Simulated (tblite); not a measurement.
# C3H9NSi (SMILES [SiH3]CC1CN1) at GFN1-xTB

What is the energy change on altering one bond length of C3H9NSi at GFN1-xTB? 

Program for the calculation: tblite 0.8.0.

11 further runs of the same task are left out: 11 set aside as unsound or not needed.

## 1. The molecule

The species is C3H9NSi (14 atoms), meant as a singlet with charge 0. As SMILES, `[SiH3]CC1CN1`. The shape is that of a GFN2-xTB optimisation. This is one conformer, not always the lowest.

Bond lengths: Si1–C2 1.902 Å, C2–C3 1.506 Å, C3–C4 1.479 Å, C3–N5 1.447 Å, C4–N5 1.448 Å, Si1–H6 1.463 Å, Si1–H7 1.464 Å, Si1–H8 1.465 Å, C2–H9 1.092 Å, C2–H10 1.090 Å, C3–H11 1.089 Å, C4–H12 1.085 Å, C4–H13 1.082 Å, N5–H14 1.015 Å. Some angles: Si1–C2–C3 112.6°, C2–C3–C4 120.7°, C2–C3–N5 116.8°, C4–C3–N5 59.3°, C3–C4–N5 59.3°, C3–N5–C4 61.4°, Si1–C2–H9 110.0°, Si1–C2–H10 110.6°, C3–C2–H9 108.8°, C3–C2–H10 108.1°.

## 2. Energy and forces at GFN1-xTB

xtb_job.py reads:

```python
import json
import numpy as np
from ase import Atoms
from tblite.ase import TBLite
from ase.units import kcal, mol as mol_
from ase.units import Debye

molecule = Atoms(
    symbols=["Si", "C", "C", "C", "N", "H", "H", "H", "H", "H", "H", "H", "H", "H"],
    positions=[
        [-1.570870, -0.905570, 0.994930],
        [0.040600, 0.105640, 0.988400],
        [0.817410, -0.050690, -0.292650],
        [0.482650, 0.759570, -1.483210],
        [1.653860, 1.061570, -0.687860],
        [-2.257870, -0.680240, 2.267210],
        [-2.423560, -0.490840, -0.120070],
        [-1.256300, -2.329910, 0.853850],
        [0.675460, -0.197990, 1.823640],
        [-0.171860, 1.165780, 1.128230],
        [1.185190, -1.060330, -0.469950],
        [0.600320, 0.329010, -2.471740],
        [-0.308180, 1.493740, -1.408570],
        [2.533140, 0.800260, -1.122210],
    ],
)
start = molecule.get_positions()

molecule.calc = TBLite(method="GFN1-xTB", charge=0, accuracy=0.1, spin_polarization=1.0)
print(f"Potential energy: {molecule.get_potential_energy() / (kcal / mol_):.6f} kcal/mol")
print(f"Dipole: {np.linalg.norm(molecule.get_dipole_moment()) / Debye:.4f} D")
print("Charges:", np.round(molecule.get_charges(), 4))
print("Forces (eV/angstrom):")
for a, F in zip(molecule, molecule.get_forces()):
    print(f"{a.symbol:<2} {F[0]:11.6f} {F[1]:11.6f} {F[2]:11.6f}")
json.dump(dict(energy=molecule.get_potential_energy(), forces=molecule.get_forces().tolist(), dipole=molecule.get_dipole_moment().tolist(), charges=molecule.get_charges().tolist(),
               symbols=molecule.get_chemical_symbols(), start=start.tolist(), final=molecule.positions.tolist()), open("results.json", "w"))
```

On the command line:

```bash
$ python xtb_job.py
```

Standard output:

```text
------------------------------------------------------------
  cycle        total energy    energy error   density error
------------------------------------------------------------
      1     -16.16207195626  -1.6350560E+01   3.8339067E-01
      2     -16.21513899081  -5.3067035E-02   2.1951409E-01
      3     -16.21578015634  -6.4116554E-04   4.3061087E-02
      4     -16.21613830723  -3.5815088E-04   3.1490595E-03
      5     -16.21616116180  -2.2854571E-05   1.0113370E-03
      6     -16.21616274092  -1.5791233E-06   2.3036276E-04
      7     -16.21616282317  -8.2248899E-08   6.8133132E-05
      8     -16.21616282609  -2.9235387E-09   1.8739456E-05
      9     -16.21616282628  -1.8474466E-10   1.6804295E-06
------------------------------------------------------------

 total:                                   0.029 sec
Potential energy: -10175.795804 kcal/mol
Dipole: 1.8173 D
Charges: [ 0.2387 -0.1634  0.1151  0.0538 -0.4151 -0.068  -0.0704 -0.0715  0.058
  0.0638  0.0169  0.019   0.0258  0.1973]
Forces (eV/angstrom):
Si   -0.100148   -0.078016    0.021561
C    -0.596180   -0.269109    0.192513
C     0.281627   -0.036621   -0.567182
C     0.005379   -0.087871    0.121627
N    -0.205933    0.214181    0.183900
H     0.033919   -0.069122   -0.194549
H     0.073660   -0.080966    0.165605
H    -0.094961    0.191079    0.017071
H     0.252956    0.063764    0.212981
H     0.067879    0.343967    0.127390
H     0.219320   -0.009240   -0.053922
H     0.159959    0.013399   -0.058675
H    -0.076455    0.110045   -0.011948
H    -0.021021   -0.305492   -0.156372
```

Run time: 0.44 s. Hardware: 1 thread of Intel Xeon at 2.50GHz (Skylake/Cascade Lake), shared host.

## 3. The distorted shape

molecule.xyz reads:

```xyz
14
start geometry
Si    -1.865086    -0.097880     1.136766
C     -0.253616     0.913330     1.130236
C      0.523194     0.757000    -0.150814
C      0.188434     1.567260    -1.341374
N      1.359644     1.869260    -0.546024
H     -2.552086     0.127450     2.409046
H     -2.717776     0.316850     0.021766
H     -1.550516    -1.522220     0.995686
H      0.381244     0.609700     1.965476
H     -0.466076     1.973470     1.270066
H      1.185190    -1.060330    -0.469950
H      0.306104     1.136700    -2.329904
H     -0.602396     2.301430    -1.266734
H      2.238924     1.607950    -0.980374
```

run.py reads:

```python
"""GFN1-xTB energy and gradient"""
import json
import numpy as np
from tblite.interface import Calculator
from tblite.interface import symbols_to_numbers

symbols = list(map(str, np.loadtxt("molecule.xyz", skiprows=2, usecols=0, dtype=str, ndmin=1)))
numbers = np.array(symbols_to_numbers(symbols))
positions = np.loadtxt("molecule.xyz", skiprows=2, usecols=(1, 2, 3), ndmin=2) / 0.529177210903

calculator = Calculator("GFN1-xTB", numbers, positions, charge=0, uhf=0)
calculator.set("verbosity", 0)
calculator.set("accuracy", 0.1)
calculator.add("spin-polarization", 1.0)
sp = calculator.singlepoint()

print(f"total energy: {sp.get('energy') * 627.5095:.8f} kcal/mol")
eps = np.atleast_2d(sp.get("orbital-energies")) * 27.211386
occ = np.atleast_2d(sp.get("orbital-occupations"))
filled = occ.sum(axis=0) if eps.shape[0] == 1 else occ[0]
homo = np.nonzero(filled > 0.5)[0].max()
print(f"HOMO {eps[0, homo]:.4f} eV")
if homo + 1 < eps.shape[1]:
    print(f"LUMO {eps[0, homo + 1]:.4f} eV, gap {eps[0, homo + 1] - eps[0, homo]:.4f} eV")
mu = sp.get("dipole") * 2.541746
print(f"Dipole moment: {np.linalg.norm(mu):.4f} D, components " + " ".join(f"{c:.4f}" for c in mu))
q = sp.get("charges")
g = sp.get("gradient")
print("atom     charge      dE/dx        dE/dy        dE/dz   (Eh/bohr)")
for i, s in enumerate(symbols):
    print(f"{s:<2}{i + 1:<3} {q[i]:9.4f} {g[i, 0]:12.7f} {g[i, 1]:12.7f} {g[i, 2]:12.7f}")
print(f"gradient norm {np.linalg.norm(g):.6f} Eh/bohr")
out = {k: np.asarray(sp.get(k)).tolist() for k in ("energy", "gradient", "charges", "dipole", "orbital-energies", "orbital-occupations")}
out.update(symbols=symbols, positions=(positions * 0.529177210903).tolist())
json.dump(out, open("results.json", "w"))
```

On the command line:

```bash
$ python run.py
```

Standard output:

```text
total energy: -10100.54948505 kcal/mol
HOMO -11.3114 eV
LUMO -8.2098 eV, gap 3.1015 eV
Dipole moment: 1.0758 D, components 0.5585 0.0735 -0.9166
atom     charge      dE/dx        dE/dy        dE/dz   (Eh/bohr)
Si1      0.2416    0.0008902    0.0042419    0.0014690
C 2     -0.1526    0.0048813    0.0160683   -0.0002985
C 3      0.1270   -0.0286582    0.0254465    0.0195018
C 4      0.0582    0.0010539    0.0119515    0.0003128
N 5     -0.3864    0.0052949    0.0181883   -0.0087495
H 6     -0.0686   -0.0008947    0.0011185    0.0037446
H 7     -0.0708   -0.0015541    0.0013204   -0.0032226
H 8     -0.0671    0.0016730   -0.0041429   -0.0004922
H 9      0.0598   -0.0046623   -0.0013483   -0.0041936
H 10     0.0703   -0.0026876   -0.0067338   -0.0001927
H 11    -0.0699    0.0247546   -0.0660900   -0.0112690
H 12     0.0228   -0.0031673   -0.0005469    0.0008998
H 13     0.0288    0.0027239   -0.0022237    0.0004424
H 14     0.2070    0.0003523    0.0027501    0.0020477
gradient norm 0.089551 Eh/bohr
```

Wall time 0.33 s (1 thread of Intel Xeon at 2.50GHz (Skylake/Cascade Lake), shared host).

## 4. What came out

Level: GFN1-xTB.

| quantity | value |
| --- | --- |
| first shape: total energy | -16.21616 Eh |
| first shape: dipole moment | 1.82 D |
| first shape: largest force on an atom | 0.682 eV/Å |
| distorted shape: total energy | -16.09625 Eh |
| distorted shape: dipole moment | 1.08 D |
| distorted shape: HOMO energy | -11.31 eV |
| distorted shape: LUMO energy | -8.21 eV |
| distorted shape: HOMO–LUMO gap | 3.10 eV |
| distorted shape: largest force on an atom | 3.675 eV/Å |
| energy change with the C3–H11 bond stretched from 1.089 to 1.960 Å | 3.263 eV |

**Reading.** With the C3–H11 bond stretched from 1.089 to 1.960 Å the energy rises by 3.26 eV (315 kJ/mol). The first shape isn't relaxed at this level, so the change isn't measured from a minimum. The largest force (first shape) is 0.68 eV/Å: the shape isn't a stationary point for this species at this level. Mulliken charges (first shape) run from -0.42 on N5 to +0.24 on Si1. Mulliken charges (distorted shape) run from -0.39 on N5 to +0.24 on Si1.
